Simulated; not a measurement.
# B2H8P2: atomisation energy

The task is an atomisation energy, for B2H8P2. SMILES: [BH2-]1[PH2+][BH2-][PH2+]1.

All numbers are computed with an electronic-structure code through its Python package. Level of theory: r2SCAN0/cc-pVTZ.

## (1) The structure

Bond lengths: B1–P2 1.893 Å, P2–B3 1.893 Å, B1–P4 1.893 Å, B3–P4 1.893 Å, B1–H5 1.191 Å, B1–H6 1.191 Å, P2–H7 1.408 Å, P2–H8 1.408 Å, B3–H9 1.191 Å, B3–H10 1.191 Å, P4–H11 1.408 Å, P4–H12 1.408 Å. Angles (14 of 24 angles, heavy atoms first): B1–P2–B3 81.3°, P2–B1–P4 98.7°, P2–B3–P4 98.7°, B1–P4–B3 81.3°, B1–P2–H7 113.1°, B1–P2–H8 113.1°, B3–P2–H7 113.1°, B3–P2–H8 113.1°, P2–B1–H5 111.2°, P2–B1–H6 111.2°, P4–B1–H5 111.2°, P4–B1–H6 111.2°, P2–B3–H9 111.2°, P2–B3–H10 111.2°.

No structure file is read: the coordinates are typed or built in the script.

## (2) The script

tae_b2h8p2.py reads:

```python
# -*- coding: utf-8 -*-
'''Energy to split B2H8P2 into its atoms.'''

from collections import Counter

import dft as az


def energy(molecule, charge=0, unpaired=0):
    calc = (
        molecule.calculation()
        .basis(gaussian='cc-pVTZ')
        .functional('r2scan0')
    )
    if charge:
        calc = calc.charge(charge)
    if unpaired:
        calc = calc.spin('collinear', total=unpaired)
    report = calc.run(threads=1).report
    if report['published_state_doubts']:
        print('  doubts:', report['published_state_doubts'])
    return report['free_energy_ev']

GEOMETRY = '''
B     0.28250    0.21700   -1.18150
P     1.36660    0.23890    0.37060
B    -0.28250   -0.21700    1.18150
P    -1.36660   -0.23890   -0.37060
H     0.63650   -0.62950   -1.94120
H     0.23050    1.29530   -1.68490
H     2.30660   -0.80820    0.40310
H     1.81360    1.52860    0.71430
H    -0.23050   -1.29530    1.68480
H    -0.63650    0.62950    1.94120
H    -1.81370   -1.52860   -0.71430
H    -2.30660    0.80830   -0.40310
'''

mol = az.Crystal.molecule()
for line in GEOMETRY.strip().splitlines():
    symbol, *xyz = line.split()
    mol = mol.atom(symbol, [float(v) for v in xyz])

# unpaired electrons of the ground-state atoms
unpaired = {'B': 1, 'P': 3, 'H': 1}
counts = Counter(site.symbol for site in mol.cartesian_sites)
atom_energy = {s: energy(az.Crystal.molecule().atom(s, (0, 0, 0)), 0, unpaired[s]) for s in counts}
whole = energy(mol, 0, 0)
for s, e in atom_energy.items():
    print(f'{s:2s} x{counts[s]}  {e:14.5f} eV')
print(f'B2H8P2: {whole:.5f} eV')
split = sum(counts[s] * e for s, e in atom_energy.items()) - whole
print(f'atomisation energy (no zero-point term): {23.060548 * split:.1f} kcal/mol, {split / sum(counts.values()):.3f} eV an atom')
```

## (3) The calls as engine input

The engine receives this input (first run):

```yaml
crystal:
  periodic: [false, false, false]
  atoms:
    - { symbol: B, position_ang: [0.0, 0.0, 0.0] }
basis:
  gaussian:
    orbitals: cc-pVTZ
hamiltonian:
  xc: r2scan0
magnetization:
  spin_polarized: true
  initial_magnetization: 1.0
```

## (4) The run

The run is started by

```console
> python tae_b2h8p2.py
```

Standard output:

```text
B  x2      -670.45432 eV
P  x2     -9285.69121 eV
H  x8       -13.60218 eV
B2H8P2: -20058.33401 eV
atomisation energy (no zero-point term): 858.4 kcal/mol, 3.102 eV an atom
```

It took 15 s on 1 thread of Arm Neoverse V2, shared host; peak memory 0.54 GiB.

## (5) What changed from run to run

The engine's inputs for the other runs:

Run 2, against run 1:

```diff
@@ -4 +4 @@
-    - { symbol: B, position_ang: [0.0, 0.0, 0.0] }
+    - { symbol: P, position_ang: [0.0, 0.0, 0.0] }
@@ -12 +12 @@
-  initial_magnetization: 1.0
+  initial_magnetization: 3.0
```

Run 3, against run 1:

```diff
@@ -4 +4 @@
-    - { symbol: B, position_ang: [0.0, 0.0, 0.0] }
+    - { symbol: H, position_ang: [0.0, 0.0, 0.0] }
```

Run 4, against run 1:

```diff
@@ -4 +4,12 @@
-    - { symbol: B, position_ang: [0.0, 0.0, 0.0] }
+    - { symbol: B, position_ang: [0.2825, 0.217, -1.1815] }
+    - { symbol: P, position_ang: [1.3666, 0.2389, 0.3706] }
+    - { symbol: B, position_ang: [-0.2825, -0.217, 1.1815] }
+    - { symbol: P, position_ang: [-1.3666, -0.2389, -0.3706] }
+    - { symbol: H, position_ang: [0.6365, -0.6295, -1.9412] }
+    - { symbol: H, position_ang: [0.2305, 1.2953, -1.6849] }
+    - { symbol: H, position_ang: [2.3066, -0.8082, 0.4031] }
+    - { symbol: H, position_ang: [1.8136, 1.5286, 0.7143] }
+    - { symbol: H, position_ang: [-0.2305, -1.2953, 1.6848] }
+    - { symbol: H, position_ang: [-0.6365, 0.6295, 1.9412] }
+    - { symbol: H, position_ang: [-1.8137, -1.5286, -0.7143] }
+    - { symbol: H, position_ang: [-2.3066, 0.8083, -0.4031] }
@@ -10,3 +20,0 @@
-magnetization:
-  spin_polarized: true
-  initial_magnetization: 1.0
```

## (6) The runs side by side

The 4 runs, in the order started:

```csv
run,system,unpaired or total moment,energy (eV),<S²>,SCF cycles,CPU time (s)
1,B,1,-670.4543,0.76,16,0.45
2,P,3,-9285.6912,3.75,11,0.71
3,H,1,-13.6022,0.75,9,0.25
4,B2H8P2,not set,-20058.3340,0.00,14,13
```

Totals carry meaning only in balanced differences at one level of theory.

## (7) Summary of results

| quantity | value |
| --- | --- |
| atomisation energy, no zero point | 858.4 kcal/mol |
| runs compared | 4 |

Zero-point motion and spin-orbit terms of the atoms are left out, and both would lower it. 858.4 kcal/mol from the electronic energies, without the zero-point term. Reading the output:
- The geometry is a force-field or estimated start, not a minimum of this method, and the basis set is short of its limit. All parts are taken at fixed geometry, without zero-point energy.
- For Al to Cl the sets with a tight d function, cc-pV(X+d)Z, are usual.
